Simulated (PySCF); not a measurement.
# isobutyl acetate (C₆H₁₂O₂): a tour of settings, part 2 of 2

PySCF 2.14.0. Atoms count from 0. Earlier steps stand in the parts before.

## (6) Spin-spin couplings: wB97X/def2-SVP

What the job is given:

```
{"job": {"kind": "j", "xc": "wB97X", "basis": "def2-SVP"}, "charge": 0, "multiplicity": 1}
C      3.272269    -0.099084     0.140930
C      1.908748    -0.713327    -0.046590
O      1.547234    -1.756049     0.430354
O      1.146682     0.059677    -0.827098
C     -0.189695    -0.376604    -1.068756
C     -1.131928     0.007193     0.076794
C     -1.195748     1.524594     0.227735
C     -2.517748    -0.576819    -0.178482
H      3.171196     0.834142     0.690212
H      3.907235    -0.783599     0.694326
H      3.710345     0.123189    -0.828422
H     -0.189109    -1.463354    -1.203088
H     -0.489493     0.114002    -1.997230
H     -0.728048    -0.427679     0.997010
H     -0.197854     1.936626     0.357462
H     -1.797464     1.794629     1.092169
H     -1.640033     1.973640    -0.658296
H     -2.930087    -0.186949    -1.106899
H     -2.471512    -1.660785    -0.248273
H     -3.190141    -0.312766     0.633714
```

With the program's defaults for keys left out, this is: wB97X/def2-SVP indirect spin-spin coupling, non-relativistic, gas phase.

Log:

```text
coarse grid: 16128 points
cycle   1  E = -385.7037328806  dE =  1.331e+00  |g| = 9.261e-01  |ddm| = 4.327e+00
cycle   2  E = -385.6483718410  dE =  5.536e-02  |g| = 1.144e+00  |ddm| = 1.637e+00
cycle   3  E = -385.8772924799  dE = -2.289e-01  |g| = 1.208e-01  |ddm| = 9.458e-01
cycle   4  E = -385.8795280586  dE = -2.236e-03  |g| = 6.340e-02  |ddm| = 1.294e-01
cycle   5  E = -385.8802752096  dE = -7.472e-04  |g| = 1.003e-02  |ddm| = 5.425e-02
cycle   6  E = -385.8803019249  dE = -2.672e-05  |g| = 3.330e-03  |ddm| = 1.535e-02
cycle   7  E = -385.8803056027  dE = -3.678e-06  |g| = 8.716e-04  |ddm| = 5.857e-03
final grid: 154128 points
cycle   8  E = -385.9557539115  dE = -8.990e-05  |g| = 6.064e-03  |ddm| = 2.842e-02
cycle   9  E = -385.9557554152  dE = -1.504e-06  |g| = 5.807e-03  |ddm| = 1.037e-02
cycle  10  E = -385.9557612836  dE = -5.868e-06  |g| = 7.177e-04  |ddm| = 4.085e-03
cycle  11  E = -385.9557613789  dE = -9.531e-08  |g| = 4.363e-04  |ddm| = 1.311e-03
cycle  12  E = -385.9557614189  dE = -3.995e-08  |g| = 1.126e-04  |ddm| = 4.306e-04
cycle  13  E = -385.9557614219  dE = -3.017e-09  |g| = 2.920e-05  |ddm| = 1.487e-04
cycle  14  E = -385.9557614224  dE = -5.033e-10  |g| = 6.284e-06  |ddm| = 8.716e-05
converged SCF energy = -385.9557614224

Indirect spin-spin couplings (Hz)
  i      j    bonds     total        FC       PSO       DSO        SD
  0 C    1 C    1    129.292   130.262    -1.270     0.301         -
  0 C    2 O    2     -7.773    -8.844     1.032     0.039         -
  0 C    3 O    2    -33.676   -34.028     0.365    -0.013         -
  0 C    4 C    3      2.942     2.984     0.044    -0.087         -
  0 C    7 C    5      0.393     0.404     0.039    -0.050         -
  0 C    8 H    1    152.189   150.584     0.870     0.735         -
  0 C    9 H    1    160.858   159.425     0.724     0.709         -
  0 C   10 H    1    155.013   153.451     0.831     0.730         -
  0 C   11 H    4     -0.597    -0.489     0.197    -0.305         -
  0 C   12 H    4     -0.366    -0.286     0.233    -0.312         -
  0 C   13 H    5      0.194     0.215     0.051    -0.071         -
  1 C    2 O    1      1.659   -10.499    12.282    -0.124         -
  1 C    3 O    1     25.790    20.161     5.821    -0.192         -
  1 C    4 C    2     -2.459    -2.221    -0.242     0.005         -
  1 C    5 C    3      0.720     0.721    -0.021     0.021         -
  1 C    6 C    4     -0.162    -0.161     0.011    -0.012         -
  1 C    7 C    4     -0.245    -0.222     0.020    -0.043         -
  1 C    8 H    2     -9.568    -9.652    -0.065     0.149         -
  1 C    9 H    2     -6.029    -5.803    -0.317     0.091         -
  1 C   10 H    2     -9.328    -9.353    -0.103     0.127         -
  1 C   11 H    3      3.686     3.981    -0.452     0.157         -
  1 C   12 H    3      7.634     7.893     0.219    -0.478         -
  2 O    4 C    3     -3.376    -3.673     0.310    -0.014         -
  2 O    5 C    4     -0.798    -0.936     0.154    -0.016         -
  2 O    8 H    3     -3.030    -3.263    -0.006     0.240         -
  2 O    9 H    3     -0.996    -1.419     0.408     0.015         -
  2 O   10 H    3     -3.143    -3.458     0.044     0.270         -
  2 O   11 H    4     -0.183    -0.355     0.391    -0.220         -
  2 O   13 H    5     -0.541    -0.386     0.081    -0.236         -
  3 O    4 C    1     12.478    13.648    -1.008    -0.162         -
  3 O    5 C    2     -1.405    -1.416     0.041    -0.030         -
  3 O    6 C    3     -1.398    -1.436     0.061    -0.024         -
  3 O    7 C    3     -3.234    -3.360     0.096     0.030         -
  3 O    8 H    3     -0.104    -0.148     0.086    -0.042         -
  3 O    9 H    3     -9.763    -9.920    -0.093     0.251         -
  3 O   10 H    3     -0.811    -0.854     0.122    -0.079         -
  3 O   11 H    2      0.103     0.675    -0.591     0.019         -
  3 O   12 H    2    -12.470   -11.983    -0.442    -0.044         -
  3 O   13 H    3     -1.811    -1.671    -0.061    -0.079         -
  3 O   14 H    4     -0.763    -0.635     0.134    -0.262         -
  3 O   15 H    4     -0.246    -0.261    -0.105     0.120         -
  3 O   17 H    4      0.173     0.105    -0.034     0.102         -
  3 O   18 H    4      0.268     0.195    -0.030     0.103         -
  3 O   19 H    4     -0.988    -1.056    -0.086     0.154         -
  4 C    5 C    1     78.751    79.141    -0.678     0.289         -
  4 C    6 C    2     -2.664    -2.582    -0.122     0.040         -
  4 C    7 C    2      4.119     4.139    -0.065     0.045         -
  4 C    8 H    4     -0.282    -0.180     0.167    -0.269         -
  4 C    9 H    4      1.526     1.670     0.219    -0.363         -
  4 C   11 H    1    166.302   165.378    -0.248     1.172         -
  4 C   12 H    1    178.336   177.451    -0.243     1.128         -
  4 C   13 H    2     -7.488    -7.488    -0.118     0.118         -
  4 C   14 H    3      1.913     1.907    -0.120     0.126         -
  4 C   15 H    3      9.346     9.477     0.239    -0.370         -
  4 C   16 H    3      2.441     2.448    -0.115     0.108         -
  4 C   17 H    3      3.419     3.284    -0.020     0.155         -
  4 C   18 H    3      2.822     2.711    -0.043     0.154         -
  4 C   19 H    3     14.517    14.583     0.288    -0.355         -
  5 C    6 C    1     74.506    74.506    -0.231     0.231         -
  5 C    7 C    1     74.111    74.083    -0.196     0.225         -
  5 C    8 H    5      0.417     0.422     0.027    -0.032         -
  5 C   11 H    2     -3.669    -3.711    -0.025     0.067         -
  5 C   12 H    2     -3.704    -3.714    -0.010     0.020         -
  5 C   13 H    1    147.950   146.343     0.394     1.213         -
  5 C   14 H    2     -4.963    -5.050     0.100    -0.013         -
  5 C   15 H    2     -4.514    -4.586     0.126    -0.053         -
  5 C   16 H    2     -5.270    -5.329     0.093    -0.035         -
  5 C   17 H    2     -5.428    -5.507     0.129    -0.050         -
  5 C   18 H    2     -4.577    -4.648     0.129    -0.057         -
  5 C   19 H    2     -4.682    -4.756     0.132    -0.058         -
  6 C    7 C    2     -0.808    -0.668    -0.147     0.006         -
  6 C   11 H    3      7.171     7.301     0.279    -0.410         -
  6 C   12 H    3      3.855     3.758     0.002     0.094         -
  6 C   13 H    2     -3.680    -3.707     0.087    -0.061         -
  6 C   14 H    1    152.966   151.420     0.767     0.778         -
  6 C   15 H    1    154.095   152.530     0.838     0.726         -
  6 C   16 H    1    145.402   143.812     0.825     0.765         -
  6 C   17 H    3      2.724     2.716    -0.004     0.012         -
  6 C   18 H    3     10.492    10.644     0.283    -0.435         -
  6 C   19 H    3      2.470     2.445    -0.005     0.030         -
  7 C   11 H    3      2.181     2.092    -0.046     0.135         -
  7 C   12 H    3      1.145     1.108     0.009     0.028         -
  7 C   13 H    2     -5.413    -5.436     0.100    -0.077         -
  7 C   14 H    3     10.919    11.062     0.284    -0.427         -
  7 C   15 H    3      2.073     2.056     0.023    -0.005         -
  7 C   16 H    3      3.279     3.242     0.001     0.035         -
  7 C   17 H    1    146.011   144.427     0.854     0.731         -
  7 C   18 H    1    151.928   150.384     0.837     0.708         -
  7 C   19 H    1    155.714   154.185     0.829     0.701         -
  8 H    9 H    2     -9.578    -9.055     2.092    -2.615         -
  8 H   10 H    2    -12.187   -11.791     2.033    -2.429         -
  8 H   11 H    5     -0.274     0.189     0.930    -1.393         -
  8 H   12 H    5     -0.265     0.066     0.699    -1.030         -
  8 H   14 H    7      0.381     0.017    -0.964     1.328         -
  8 H   17 H    7     -0.202    -0.003     0.455    -0.653         -
  8 H   18 H    7     -0.202     0.001     0.440    -0.642         -
  8 H   19 H    7     -0.161    -0.004     0.358    -0.515         -
  9 H   10 H    2     -8.779    -8.220     2.124    -2.683         -
  9 H   11 H    5     -0.452    -0.077     0.720    -1.095         -
  9 H   12 H    5     -0.442     0.011     0.954    -1.407         -
  9 H   13 H    6     -0.155     0.006     0.267    -0.428         -
  9 H   14 H    7     -0.151     0.001     0.298    -0.450         -
  9 H   15 H    7     -0.221    -0.005     0.488    -0.704         -
  9 H   16 H    7     -0.276     0.000     0.627    -0.903         -
  9 H   17 H    7     -0.244     0.004     0.565    -0.813         -
  9 H   18 H    7     -0.188     0.001     0.399    -0.588         -
  9 H   19 H    7     -0.188     0.021     0.477    -0.686         -
 10 H   11 H    5     -0.197     0.108     0.555    -0.860         -
 10 H   12 H    5     -0.223    -0.008     0.413    -0.629         -
 10 H   13 H    6     -0.311    -0.012     0.602    -0.901         -
 10 H   15 H    7     -0.234     0.002     0.546    -0.782         -
 10 H   16 H    7     -0.167    -0.001     0.368    -0.534         -
 10 H   17 H    7     -0.200    -0.004     0.450    -0.646         -
 10 H   18 H    7     -0.213     0.000     0.466    -0.680         -
 10 H   19 H    7     -0.225     0.014     0.559    -0.799         -
 11 H   12 H    2     -8.543    -8.166     1.340    -1.717         -
 11 H   13 H    3      1.756     1.653    -0.063     0.165         -
 11 H   14 H    4     -0.753    -0.225     1.091    -1.619         -
 11 H   15 H    4      0.812     1.303     1.216    -1.707         -
 11 H   16 H    4     -0.457    -0.023     0.954    -1.387         -
 11 H   18 H    4      0.762     0.176    -1.243     1.829         -
 11 H   19 H    4     -0.290     0.091     0.950    -1.331         -
 12 H   13 H    3      6.610     7.486     1.669    -2.545         -
 12 H   15 H    4     -0.405     0.030     1.066    -1.501         -
 12 H   16 H    4      0.643     0.134    -1.042     1.551         -
 12 H   17 H    4      0.585     0.124    -0.929     1.390         -
 12 H   18 H    4     -0.306    -0.155     0.386    -0.537         -
 12 H   19 H    4     -0.637    -0.216     1.029    -1.450         -
 13 H   14 H    3      1.923     1.916     0.082    -0.075         -
 13 H   15 H    3      2.352     2.326     0.066    -0.040         -
 13 H   16 H    3      8.136     8.988     1.749    -2.602         -
 13 H   17 H    3      8.528     9.382     1.769    -2.623         -
 13 H   18 H    3      2.155     2.135     0.062    -0.041         -
 13 H   19 H    3      2.384     2.417     0.162    -0.195         -
 14 H   15 H    2     -9.372    -8.892     1.891    -2.370         -
 14 H   16 H    2     -9.110    -8.688     1.809    -2.232         -
 14 H   17 H    4     -0.495    -0.049     1.014    -1.460         -
 14 H   18 H    4      1.500     2.001     1.249    -1.750         -
 14 H   19 H    4     -0.248     0.208     1.035    -1.491         -
 15 H   16 H    2     -9.021    -8.532     1.928    -2.416         -
 15 H   17 H    4     -0.381    -0.164     0.446    -0.663         -
 15 H   18 H    4     -0.409     0.046     1.032    -1.487         -
 15 H   19 H    4      0.512     0.147    -0.874     1.239         -
 16 H   17 H    4      0.574     0.159    -0.948     1.363         -
 16 H   18 H    4     -0.369     0.098     1.081    -1.549         -
 16 H   19 H    4     -0.219    -0.083     0.271    -0.407         -
 17 H   18 H    2     -8.823    -8.326     1.952    -2.450         -
 17 H   19 H    2     -9.303    -8.798     1.959    -2.464         -
 18 H   19 H    2     -9.628    -9.093     1.985    -2.521         -
```

It took 45 s on 1 thread of Arm Neoverse V2, shared host; peak memory 0.97 GiB.

This basis has no tight s functions, so the Fermi-contact terms are rough.

A choice of the couplings up to four bonds, sorted by the number of bonds, with means over like pairs; isotopes 13C, 1H, 17O:

| pair | bonds | J (Hz) | Fermi contact (Hz) | dihedral (°) |
| --- | --- | --- | --- | --- |
| C4–H11 | 1 | 172.3 | 171.4 | – |
| C0–H8 | 1 | 156.0 | 154.5 | – |
| C6–H14 | 1 | 151.0 | 149.5 | – |
| C5–H13 | 1 | 147.9 | 146.3 | – |
| C0–C1 | 1 | 129.3 | 130.3 | – |
| C4–C5 | 1 | 78.8 | 79.1 | – |
| C5–C6 | 1 | 74.3 | 74.3 | – |
| C1–O3 | 1 | 25.8 | 20.2 | – |
| O3–C4 | 1 | 12.5 | 13.6 | – |
| C0–O3 | 2 | -33.7 | -34.0 | – |
| H8–H9 | 2 | -10.2 | -9.7 | – |
| H14–H15 | 2 | -9.2 | -8.7 | – |
| H11–H12 | 2 | -8.5 | -8.2 | – |
| C1–H8 | 2 | -8.3 | -8.3 | – |
| C0–O2 | 2 | -7.8 | -8.8 | – |
| C4–H13 | 2 | -7.5 | -7.5 | – |
| O3–H11 | 2 | -6.2 | -5.7 | – |
| C5–H14 | 2 | -4.9 | -5.0 | – |
| C4–H14 | 3 | 5.7 | 5.7 | – |
| C1–H11 | 3 | 5.7 | 5.9 | – |
| C6–H17 | 3 | 5.3 | 5.4 | – |
| H13–H14 | 3 | 4.2 | 4.5 | – |
| H11–H13 | 3 | 4.2 | 4.6 | – |
| C6–H11 | 3 | 3.6 | 3.6 | – |
| O3–H8 | 3 | -3.6 | -3.6 | – |
| O2–C4 | 3 | -3.4 | -3.7 | 2 |
| C0–C4 | 3 | 2.9 | 3.0 | -178 |

The spin-dipole term was not solved, so all couplings lack that part.

The response was solved for the nuclei of C, H alone, so couplings that need other nuclei can be missing.

Quadrupole couplings from the field gradients of the same density:

| atom | isotope | eQq/h (MHz) | η |
| --- | --- | --- | --- |
| O3 | 17O | -9.531 | 0.36 |
| O2 | 17O | 9.497 | 0.13 |

Shifts (PBE0/pcSseg-1, unscaled) and these couplings together give the proton spectrum at 600 MHz below.

1H NMR δ 3.97 (d, J = 3.4 Hz, 2H), 2.09 (s, 3H), 1.98 (sept of t, J = 4.2, 3.4 Hz, 1H), 0.92 (d, J = 4.2 Hz, 6H). The letters are first-order; like nuclei with unlike couplings give more lines.

## (7) Comparing the runs: electronic excitations

Excitations and ground-state properties, with basis size and wall time:

| run | lowest singlet (eV) | brightest (eV) | f | gap (eV) | α (Å³) | μ (D) | functions | time |
| --- | --- | --- | --- | --- | --- | --- | --- | --- |
| PBE0/def2-SVPD | 5.95 | 7.77 | 0.125 | 8.29 | 11.88 | 1.83 | 262 | 55 s |
| LDA/3-21G | 5.77 | 9.18 | 0.096 | 5.45 | 9.61 | 1.52 | 96 | 8.8 s |

## (8) Outcome

What follows sums up all 2 parts.

```
                                                               quantity                                            value
13C shifts against TMS (PBE0/pcSseg-1, means over atoms taken as alike)                176.1, 73.6, 31.4, 23.6, 20.7 ppm
 1H shifts against TMS (PBE0/pcSseg-1, means over atoms taken as alike)                       3.97, 2.09, 1.98, 0.92 ppm
                                 17O shifts against H2O (PBE0/pcSseg-1)                                 449.2, 209.4 ppm
                                  surface potential, least and greatest                               -1.68 V and 0.86 V
                                        lowest singlet (PBE0/def2-SVPD)                      5.95 eV (208 nm), f = 0.001
                               brightest single state of those computed                      state 3, 7.77 eV, f = 0.125
                                                         lowest triplet                                          5.40 eV
                         largest coupling of the table (wB97X/def2-SVP)                         1J(C,H) C4–H11, 172.3 Hz
                                            range of the lowest singlet                                  5.77 to 5.95 eV
                                          property runs in this session  5, of which 1 failed and 0 gave unsound results
```

**Reading.** Single values in the summary come from the first run of each kind that ended normally (PBE0/pcSseg-1; PBE0/def2-SVPD; wB97X/def2-SVP), which need not be the best level. H11, H12 (mean) (hydrogen on an sp3 CH2 bonded to O) lies farthest downfield among hydrogen, at 3.97 ppm; its carbon carries O, which withdraws density. At PBE0/pcSseg-1: The widest tensor belongs to O2: span 705 ppm, with a paramagnetic part of -518 ppm. The first singlet state (HOMO→LUMO 0.94) lies at 5.95 eV and is weak; of the 6 states computed, the strongest absorption comes from state 3 at 7.77 eV. The lowest triplet lies 0.56 eV below the lowest singlet (triplets in Tamm-Dancoff, singlets in full TDDFT). Of the pairs tabulated at wB97X/def2-SVP, C4–H11 (mean over like pairs) couples most strongly (172.3 Hz; Fermi contact 171.4 Hz). Couplings across rotatable bonds belong to this one conformer; where others are populated, the observed values are averages, and the simulated multiplets take (2 J gauche + J anti)/3 across rotating chain bonds. The lowest singlet runs from 5.77 eV (LDA/3-21G) to 5.95 eV (PBE0/def2-SVPD), while the orbital gap spans 5.45 to 8.29 eV. The lowest state need not be the same one in every run. The runs solved for a few states only, so the brightest column depends on that window. Couplings from bases without tight functions are rough.
